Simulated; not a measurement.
Debugging a rigid scan of one bond length of C3H6Se (charge +1), SMILES C1C[Se+]C1 (the Python package of the program (0.2.0)).

`scan.py`
```python
"""Stretching a bond of C3H6Se(+), the rest held rigid."""

import dft as az
from ase import Atoms
import matplotlib.pyplot as plt
import numpy as np

atoms = Atoms(["C", "C", "Se", "C", "H", "H", "H", "H", "H", "H"], positions=[
    (-0.0759, 0.6004, -0.3861),
    (1.1568, -0.1886, 0.0239),
    (0.1978, -1.5652, 1.0066),
    (-1.095, -0.3012, 0.2912),
    (-0.0752, 1.6228, 0.0501),
    (-0.2076, 0.6158, -1.4898),
    (1.6924, -0.614, -0.8515),
    (1.8251, 0.3954, 0.6919),
    (-1.6428, 0.2219, 1.1036),
    (-1.7756, -0.7874, -0.4398),
])
system = az.Crystal.molecule_from_ase(atoms)

symbols = [site.symbol for site in system.cartesian_sites]
start = np.array([site.position_ang for site in system.cartesian_sites])
axis = (start[4] - start[0]) / np.linalg.norm(start[4] - start[0])
moving = [4]
lengths, energies = [0.978, 1.023, 1.067, 1.112, 1.156, 1.2, 1.245, 1.312], []
for length in lengths:
    xyz = start.copy()
    xyz[moving] += (length - np.linalg.norm(start[4] - start[0])) * axis
    point = az.Crystal.molecule()
    for symbol, place in zip(symbols, xyz):
        point = point.atom(symbol, place.tolist())
    calculation = point.calculation()
    calculation = calculation.basis(gaussian="def2-SVP")
    calculation = calculation.functional("HF")
    calculation = calculation.charge(1)
    calculation = calculation.spin("collinear", total=1)
    calculation = calculation.hubbard("C", "p", u_eff=4.0)
    rep = calculation.run().report
    energies.append(rep["free_energy_ev"])
    print(f"r = {length:6.3f} A  E = {energies[-1]:.5f} eV  <S^2> = {abs(rep['mean_field']['state']['spin_squared']):.3f}")

# quartic fit about the minimum
fit = np.polynomial.Polynomial.fit(lengths, np.array(energies) - min(energies), 4).convert()
roots = [r.real for r in fit.deriv().roots() if abs(r.imag) < 1e-9 and fit.deriv(2)(r.real) > 0]
r_e = min(roots, key=lambda r: abs(r - lengths[int(np.argmin(energies))]))
print(f"minimum of the fit at {r_e:.4f} A, force constant {fit.deriv(2)(r_e):.2f} eV/A^2")
plt.figure(figsize=(4.5, 3))
plt.plot(lengths, np.array(energies) - min(energies), "o-")
plt.xlabel("bond length (A)")
plt.ylabel("E - E(min) (eV)")
plt.tight_layout()
plt.savefig("scan.png", dpi=100)
```

Output of `python scan.py`:
```text
Traceback (most recent call last):
  File "scan.py", line 39, in <module>
    rep = calculation.run().report
          ~~~~~~~~~~~~~~~^^
  ...
dft.RefusalError: invalid value for `basis.gaussian`: such a run doesn't read hamiltonian.hubbard; remove what it names
```
(Library frames cut from the traceback.)

Why does it end like this?

The fault: a Hubbard U isn't read in a Gaussian basis. The correction:

```diff
--- before
+++ after
@@ -37,3 +37,2 @@
     calculation = calculation.spin("collinear", total=1)
-    calculation = calculation.hubbard("C", "p", u_eff=4.0)
     rep = calculation.run().report
```

After the fix:

Output of `python scan.py`:
```text
r =  0.978 A  E = -68470.34381 eV  <S^2> = 0.766
r =  1.023 A  E = -68470.52928 eV  <S^2> = 0.766
r =  1.067 A  E = -68470.60640 eV  <S^2> = 0.766
r =  1.112 A  E = -68470.60204 eV  <S^2> = 0.766
r =  1.156 A  E = -68470.53443 eV  <S^2> = 0.766
r =  1.200 A  E = -68470.41842 eV  <S^2> = 0.766
r =  1.245 A  E = -68470.26139 eV  <S^2> = 0.766
r =  1.312 A  E = -68469.97554 eV  <S^2> = 0.766
minimum of the fit at 1.0864 A, force constant 37.46 eV/A^2
```

Total energies depend on the basis set; only differences at equal settings carry meaning. The rest of the molecule is held rigid at a force-field or estimated start geometry, and the basis set is modest; single-reference methods fail as a bond breaks. The run takes the species as open-shell (spin multiplicity 2), which needn't be its ground state. Hartree-Fock leaves correlation out, so bond, atomisation and ionisation energies come out well too low. Spin-orbit coupling of the heavy open-shell atom is left out. The whole script took 30 s on 1 thread of Arm Neoverse V1, on a shared host, peak memory 0.35 GiB.
